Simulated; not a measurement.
# CoW2: one candidate of a structure search, part 2 of 2

Where does this trial cell of CoW2 go when cell and atoms are let free?

DFT PBE, scalar-relativistic, plane waves, PAW. Earlier steps stand in the parts before.

## 4. Relaxation on the finer mesh

The end of the coarse run is made exact in the group found at a tolerance of 0.06 Å and reduced to its primitive cell.

File input.yaml:

```yaml
crystal:
  lattice:
    - [2.7395736027, 0.0, 0.0]
    - [-1.3697868014, 2.3725403355, 0.0]
    - [0.0, 0.0, 6.7790689104]
  atoms:
    - { symbol: Co, position: [0.0, 0.0, 0.5], spin: 1.17 }
    - { symbol: W, position: [0.6666666667, 0.3333333333, 0.8162293076] }
    - { symbol: W, position: [0.3333333333, 0.6666666667, 0.1837706924] }
basis:
  ecutwfc: 420
kpoints:
  mp_grid: { grid: [18, 18, 8] }
hamiltonian:
  xc: pbe
scf:
  occupations: { method: gaussian, width: 0.1 }
output:
  forces: true
  stress: true
  eigenvalues: true
  populations: true
magnetization:
  spin_polarized: true
relax:
  adjacent_minimum: "off"
  f_tol: 0.01
  max_steps: 80
  cell: { stress_tol: 0.05 }
```

On the command line:

```console
dft run input.yaml --threads 1 --pin off --max-ram 2560MiB --backend cpu --events-out ev --progress --plain --runs-dir out
```

The program printed:

```text
Warning: RAYON_NUM_THREADS=1 ignored (pool sized by the plan → 1); use --threads N
Engine: dft, aarch64-unknown-linux-gnu
Pseudopotentials: kind: paw
Pseudopotential: Co, paw, valence charge 17, recommended cutoff 420 eV (normal), Co.paw
Pseudopotential: W, paw, valence charge 14, recommended cutoff 420 eV (normal), W.paw
Functional definition: PBE
  parameter kappa = 0.804
  parameter beta = 0.06672455060314922
  exchange = pbe_x(kappa = kappa, mu = beta*pi^2/3)
  correlation = pbe_c(beta = beta)
Crystal: 3 atoms, lattice volume = 44.062 Å³
Basis set: ecut = 420 eV, 857 PW (Γ), exchange–correlation on 40×40×96 points (8 copies of the dense FFT grid, shifted against one another)
Bands: 28, of which v1, the nominal top of the filled ones, is band 23 counted from 1 (22 counted from 0)
Symmetry: 12 space group operations
Space group: P-3m1 (ITA 164), of the structure as read, at distance tolerance 3.5e-5 Å
Magnetic group: BNS 164.85 (UNI 1315), of the structure as read, at distance tolerance 3.5e-5 Å
k-points: 266 of 2592
Non-local potential: Co, projectors of the file, l = 0: 3, l = 1: 2, l = 2: 3, l = 3: 1
Non-local potential: W, projectors of the file, l = 0: 3, l = 1: 2, l = 2: 2, l = 3: 1
PAW form: soft (Blöchl's): semilocal exchange-correlation on the pseudo side does not see the compensation charge
PAW one-centre angular grid: Co, 590 points (default); XC on 64 Gauss nodes
PAW one-centre angular grid: W, 590 points (default); XC on 64 Gauss nodes
Initial density: superposition of atomic densities (chi_scale 0.1, normalization cell)
Starting moments: Σ|m| = 1.17 μB on 1 of 3 sites
Initial wavefunctions: pseudopotential atomic-orbital guess
Functional: x = pbe(κ = 0.804, μ = 0.2195149727645171), c = pbe(β = 0.06672455060314922)
SCF iter   1: F=—  HF=-25894.825743 eV  |F-HF|=—  |Δ(HF+E_count)|=         —  Δρ=4.72e-2 (↑3.72e-2 ↓4.72e-2)  dr2=1.97e0  dr2_m=9.38e-2  M=1.017 μB ∫|m|=1.249 μB  β_m=0.30  ethr=3.10e-3  ⟨swp⟩=4.7  Hψ=51340  notcnv=0
Mixer restart at iter 1: flushing history
preconditioner: auto → Kerker (q_TF=auto, 2.738 Å⁻¹)  [metal: Δε(μ)=0.001 eV  Ē_g=5.083 eV  σ=0.100 eV  W_gap=0.00  n_scr=10 (ndim 8)  ℏωp=25.6 eV  f_vac=0.000  D(μ)=2.75/eV (n_scr^D=36)]
spin=Collinear: Kerker preconditioning applied to the charge; magnetization (m = ρ↑ − ρ↓) channel mixes plain (no charge-response kernel on spin).
SCF iter   2: F=—  HF=-25894.188203 eV  |F-HF|=—  |Δ(HF+E_count)|=   6.38e-1  Δρ=2.37e-2 (↑2.37e-2 ↓2.31e-2)  dr2=7.79e-1  dr2_m=4.53e-2  M=0.992 μB ∫|m|=1.240 μB  β_m=0.37  ethr=3.10e-3  ⟨swp⟩=2.1  Hψ=24594  notcnv=0  defer=365
SCF iter   3: F=—  HF=-25894.446760 eV  |F-HF|=—  |Δ(HF+E_count)|=   2.59e-1  Δρ=1.73e-2 (↑1.73e-2 ↓1.72e-2)  dr2=5.78e-1  dr2_m=1.54e-2  M=0.964 μB ∫|m|=1.221 μB  β_m=0.69  ethr=1.73e-3  ⟨swp⟩=2.0  Hψ=17227  notcnv=0  defer=366
SCF iter   4: F=—  HF=-25894.832212 eV  |F-HF|=—  |Δ(HF+E_count)|=   3.85e-1  Δρ=1.66e-2 (↑9.33e-3 ↓1.66e-2)  dr2=4.70e-1  dr2_m=5.86e-3  M=0.883 μB ∫|m|=1.150 μB  β_m=0.74  ethr=1.28e-3  ⟨swp⟩=2.4  Hψ=25839  notcnv=0  defer=348
SCF iter   5: F=—  HF=-25894.814146 eV  |F-HF|=—  |Δ(HF+E_count)|=   1.81e-2  Δρ=7.79e-3 (↑7.79e-3 ↓6.13e-3)  dr2=4.64e-2  dr2_m=5.67e-4  M=0.874 μB ∫|m|=1.104 μB  β_m=0.87  ethr=1.05e-3  ⟨swp⟩=2.1  Hψ=21450  notcnv=0  defer=329
SCF iter   6: F=—  HF=-25894.820773 eV  |F-HF|=—  |Δ(HF+E_count)|=         —  Δρ=2.02e-3 (↑2.02e-3 ↓5.10e-4)  dr2=9.46e-4  dr2_m=4.87e-4  M=0.878 μB ∫|m|=1.098 μB  β_m=0.87  ethr=1.03e-4  ⟨swp⟩=2.0  Hψ=23392  notcnv=0  defer=324
Mixer restart at iter 6: flushing history
SCF iter   7: F=—  HF=-25894.821328 eV  |F-HF|=—  |Δ(HF+E_count)|=   5.55e-4  Δρ=1.72e-3 (↑1.08e-3 ↓1.72e-3)  dr2=2.01e-3  dr2_m=4.60e-5  M=0.878 μB ∫|m|=1.094 μB  β_m=0.87  ethr=2.10e-6  ⟨swp⟩=2.0  Hψ=27500  notcnv=0  defer=324
SCF iter   8: F=—  HF=-25894.821004 eV  |F-HF|=—  |Δ(HF+E_count)|=   3.24e-4  Δρ=8.04e-4 (↑8.04e-4 ↓6.84e-4)  dr2=6.95e-4  dr2_m=3.41e-6  M=0.880 μB ∫|m|=1.095 μB  β_m=0.73  ethr=2.10e-6  ⟨swp⟩=2.0  Hψ=27345  notcnv=0  defer=324
SCF iter   9: F=—  HF=-25894.820992 eV  |F-HF|=—  |Δ(HF+E_count)|=   1.23e-5  Δρ=4.58e-4 (↑4.58e-4 ↓3.71e-4)  dr2=2.08e-4  dr2_m=1.16e-6  M=0.880 μB ∫|m|=1.095 μB  β_m=0.64  ethr=1.55e-6  ⟨swp⟩=1.3  Hψ=15273  notcnv=0  defer=324
SCF iter  10: F=—  HF=-25894.820976 eV  |F-HF|=—  |Δ(HF+E_count)|=   1.55e-5  Δρ=1.06e-4 (↑1.06e-4 ↓4.51e-5)  dr2=6.21e-6  dr2_m=4.10e-7  M=0.880 μB ∫|m|=1.094 μB  β_m=0.82  ethr=4.62e-7  ⟨swp⟩=2.0  Hψ=18166  notcnv=0  defer=324
SCF iter  11: F=—  HF=-25894.820974 eV  |F-HF|=—  |Δ(HF+E_count)|=   2.09e-6  Δρ=4.07e-5 (↑5.90e-6 ↓4.07e-5)  dr2=1.19e-6  dr2_m=1.30e-7  M=0.880 μB ∫|m|=1.093 μB  β_m=0.91  ethr=1.38e-8  ⟨swp⟩=2.0  Hψ=26793  notcnv=0  defer=324
SCF iter  12: F=—  HF=-25894.820974 eV  |F-HF|=—  |Δ(HF+E_count)|=   2.49e-8  Δρ=2.44e-6 (↑2.44e-6 ↓2.28e-6)  dr2=7.86e-9  dr2_m=6.20e-10  M=0.880 μB ∫|m|=1.093 μB  β_m=0.83  ethr=2.65e-9  ⟨swp⟩=1.9  Hψ=16818  notcnv=0  defer=324
SCF iter  13: F=-25894.820974 eV  HF=-25894.820974 eV  |F-HF|=4.77e-9  |Δ(HF+E_count)|=   2.62e-9  Δρ=2.40e-6 (↑1.98e-6 ↓2.40e-6)  dr2=6.83e-9  dr2_m=5.62e-11  M=0.880 μB ∫|m|=1.093 μB  ethr=1.75e-11  ⟨swp⟩=4.8  Hψ=43692  notcnv=0
SCF 1 converged in 13 iterations: F = -25894.820974 eV  dr2 = 6.83e-9
relax step   1: F+E_penalty+E_count = -25894.82097393 eV  Δ(F+E_penalty+E_count) = +0.000e0 eV  max|allowed force component| = 1.578e-1 eV/Å  Δτ_max = 0.0000 Å  P = -1.025 GPa  Ω = 44.062 Å³  (13 SCF iters, dr2 threshold 1.00e-7 eV, accepted)
[... 18 lines left out ...]
relax step   2: F+E_penalty+E_count = -25894.82229142 eV  Δ(F+E_penalty+E_count) = -1.317e-3 eV  max|allowed force component| = 1.715e-1 eV/Å  Δτ_max = 0.0158 Å  P = -0.097 GPa  Ω = 43.862 Å³  energy of the carried Pulay correction = +1.140e-4 eV  (11 SCF iters, dr2 threshold 3.00e-7 eV, accepted)
[... 14 lines left out ...]
relax step   3: F+E_penalty+E_count = -25894.82379779 eV  Δ(F+E_penalty+E_count) = -1.506e-3 eV  max|allowed force component| = 9.389e-3 eV/Å  Δτ_max = 0.0080 Å  P = +0.275 GPa  Ω = 43.803 Å³  energy of the carried Pulay correction = +1.474e-4 eV  (9 SCF iters, dr2 threshold 3.00e-7 eV, accepted)
[... 14 lines left out ...]
relax step   4: F+E_penalty+E_count = -25894.82381499 eV  Δ(F+E_penalty+E_count) = -1.720e-5 eV  max|allowed force component| = 1.149e-3 eV/Å  Δτ_max = 0.0003 Å  P = +0.049 GPa  Ω = 43.841 Å³  energy of the carried Pulay correction = +1.259e-4 eV  (10 SCF iters, dr2 threshold 2.31e-7 eV, accepted)
[... 12 lines left out ...]
relax step   5: F+E_penalty+E_count = -25894.82381557 eV  Δ(F+E_penalty+E_count) = -5.804e-7 eV  max|allowed force component| = 2.816e-5 eV/Å  Δτ_max = 0.0001 Å  P = +0.001 GPa  Ω = 43.847 Å³  energy of the carried Pulay correction = +1.221e-4 eV  (8 SCF iters, dr2 threshold 1.81e-8 eV, accepted)
[... 14 lines left out ...]
relax step   6: F+E_penalty+E_count = -25894.82369656 eV  Δ(F+E_penalty+E_count) = +1.190e-4 eV  max|allowed force component| = 5.961e-5 eV/Å  Δτ_max = 0.0000 Å  P = -0.002 GPa  Ω = 43.847 Å³  stress off target by 3.12e-3 GPa  SCF on the basis re-selected at this cell (its energy is not comparable with the rows above)  (11 SCF iters)
basis re-selected at this cell: Δ(F+E_penalty+E_count) = +1.190e-4 eV, ΔP = -0.002 GPa vs the last step (what re-selecting the basis moved, of the pressure what is left beyond the Pulay correction that the steps carried, after the strain that the cell walked since its last selection, with what the two solves' SCF thresholds leave and, on support functions, any second-order correction that the steps lacked; it is no measure of the basis error at this ecutwfc). This SCF's stress stands 3.12e-3 GPa from its target on what of the cell is left free (relax.cell.stress_tol is 5.00e-2 GPa) and its largest allowed force component is 5.96e-5 eV/Å (relax.f_tol is 1.00e-2 eV/Å): within both
SCF converged after 11 iterations
Magnetization: 0.8300 μB (22.9150 up, 22.0850 down)
Absolute magnetization: 1.0428 μB (∫|ρ↑−ρ↓|, with the PAW one-centre terms)
Spin contamination: 0.0688 ħ² per cell (⟨S²⟩ above its minimum at these occupations)
Per-site moments (μB) at R_I (Å): [(0.9105810114837677, 1.0925131440013396), (-0.015587283504272919, 1.0925131440013396), (-0.01558728350427294, 1.0925131440013398)]
Free energy (F): -25894.823697 eV
Harris-Foulkes:  -25894.823697 eV  (|F-HF|=3.64e-12)
Internal energy: -25894.810398 eV  (E = F + TS)
E sigma→0 (E₀):  -25894.817047 eV
Entropy (-TS):   -0.013299 eV (-4.433 meV/atom)
Fermi energy:    20.635060 eV
--- Per-component energies (eV) ---
  E_band       = -416.692126
  E_kinetic    = 1352.779905
  E_local      = -4615.682400  (includes V_loc(G=0)·N_el)
  E_nonlocal   = 455.418629
  E_hartree    = 1905.081065
  E_xc         = -692.172387
  E_vxc        = -681.859356  (∫ρ·V_xc dr)
  E_paw        = -18639.547567  (= ΣΔE_a)
  E_vpaw       = -737.510896  (= ΣTr[D̂ρ^β])
  E_aug_tail   = -0.000044  (compensation charges beyond the density's cutoff)
  E_ewald      = -5660.687599
  E_smearing   = -0.013299  (= −TS)
  E_closure    = -0.000000  (closes the sum)
  Σ components = -25894.823697   (vs F -25894.823697, Δ=0.00e0)
--- Forces (eV/Å), atoms counted from 1 ---
  atom   1  Co    -0.00000000     0.00000000     0.00000000
  atom   2  W     -0.00000000     0.00000000     0.00005961
  atom   3  W      0.00000000    -0.00000000    -0.00005961
  max |Σ_I F_I| component: 4.63e-18 eV/Å
--- Stress (GPa, compression-positive) ---
       -0.003122       0.000000      -0.000000
        0.000000      -0.003122      -0.000000
        0.000000      -0.000000       0.001330
  P = ⅓ Tr σ = -0.0016 GPa (-0.016 kbar)
--- Band table (eV; the first three rows and the last of 532) ---
  k-point 0 ↑: bands = ["-74.8009", "-53.1322", "-53.0984", "-38.0556", "-38.0556", "-37.9998", "-17.7040", "-17.2461", "-16.7251", "-16.7251", "-16.6825", "-16.6825", "11.5707", "14.0476", "15.4265", "18.4949", "18.6013", "18.6013", "18.9699", "18.9699", "19.0506", "19.6436", "20.1713", "20.1713", "20.8761", "20.8761", "23.6458", "23.6458"]
[... 3 lines left out ...]
--- Relaxed structure (5 steps of the walk, 5 accepted, 1 SCFs on fresh bases) ---
  F+E_penalty+E_count = -25894.82369656 eV   max|allowed force component| = 5.961e-5 eV/Å   (the final SCF, on the basis selected at the relaxed cell)
  cell:  # Å, volume = 43.8472 Å³
    - [2.7403000940834166, 2.8875209193707623e-11, -4.5150914529202905e-19]
    - [-1.370150047066715, 2.3731694954546887, 4.51509145297532e-19]
    - [-1.1172583961959128e-18, 6.450494357981067e-19, 6.742410676305472]
  atoms:
    - { symbol: Co, position: [-1.4444474582904269e-34, -1.4444474582904269e-34, 0.5] }
    - { symbol: W, position: [0.6666666666666667, 0.3333333333333333, 0.8150272562282502] }
    - { symbol: W, position: [0.3333333333333333, 0.6666666666666666, 0.1849727437717498] }
--- Löwdin populations: 3 sites ---
  site symbol       q [e]    m [muB]
     0     Co     16.6899     0.8978
     1      W     13.9251    -0.0196
     2      W     13.9251    -0.0196
  spilling = 0.010220 (of n_electrons = 45.000000)
```

Wall time 4.8 min (1 thread of Arm Neoverse V1, shared host); peak memory 0.7 GiB.

The steps of the relaxation:

```csv
step,energy from step 1 (eV/cell),largest force component (eV/Å),pressure (GPa),volume (Å³)
1,0.0000,0.1578,-1.03,44.06
2,-0.0013,0.1715,-0.10,43.86
3,-0.0028,0.0094,0.28,43.80
4,-0.0028,0.0011,0.05,43.84
5,-0.0028,0.0000,0.00,43.85
6,-0.0027,0.0001,0.00,43.85
```

Step 1 is the start. Step 6 repeats the geometry before it on a plane-wave basis chosen anew for that cell, so its energy need not be comparable with the rows above.

|  | before | after | change |
| --- | --- | --- | --- |
| a (Å) | 2.740 | 2.740 | 0.0 % |
| b (Å) | 2.740 | 2.740 | 0.0 % |
| c (Å) | 6.779 | 6.742 | -0.5 % |
| volume (Å³/atom) | 14.69 | 14.62 | -0.5 % |
| shortest distance (Å) | 2.664 | 2.649 | -0.6 % |
| space group (0.01 Å) | P-3m1 | P-3m1 | same |

Forces and stress were held to the start's 12 operations: a distortion of lower symmetry was not tested.

Site by site:

```tsv
atom	moment in the atom's sphere (μB)	Löwdin electrons
Co1	0.91	16.69
W2	-0.02	13.93
W3	-0.02	13.93
```

The Löwdin counts miss 0.46 of the 45 electrons, which the atomic orbitals do not span, so they are no charges.

## 5. What came out

The summary covers parts 1 to 2. Changes of volume or cell count from the first structure of part 1.

| quantity | value |
| --- | --- |
| symmetry at the end (tolerance 0.05 Å) | space group P-3m1 (No. 164) |
| conventional cell | a = 2.740 Å, b = 2.740 Å, c = 6.742 Å, α = 90.00°, β = 90.00°, γ = 120.00° |
| volume | 14.62 Å³/atom |
| energy over the elements | +0.33 eV/atom |
| gap on the mesh | none (metal) |
| total moment | 0.83 μB/cell |

In words: The space group P-3m1 (No. 164) is kept, and the volume per atom shrinks by 2.8 % from the first guess. With a positive formation energy it can't be a ground state. No finished test with a distortion of lower symmetry is shown, so the end may be a saddle point. The runs treat W without spin-orbit coupling. Other magnetic orders were not searched.
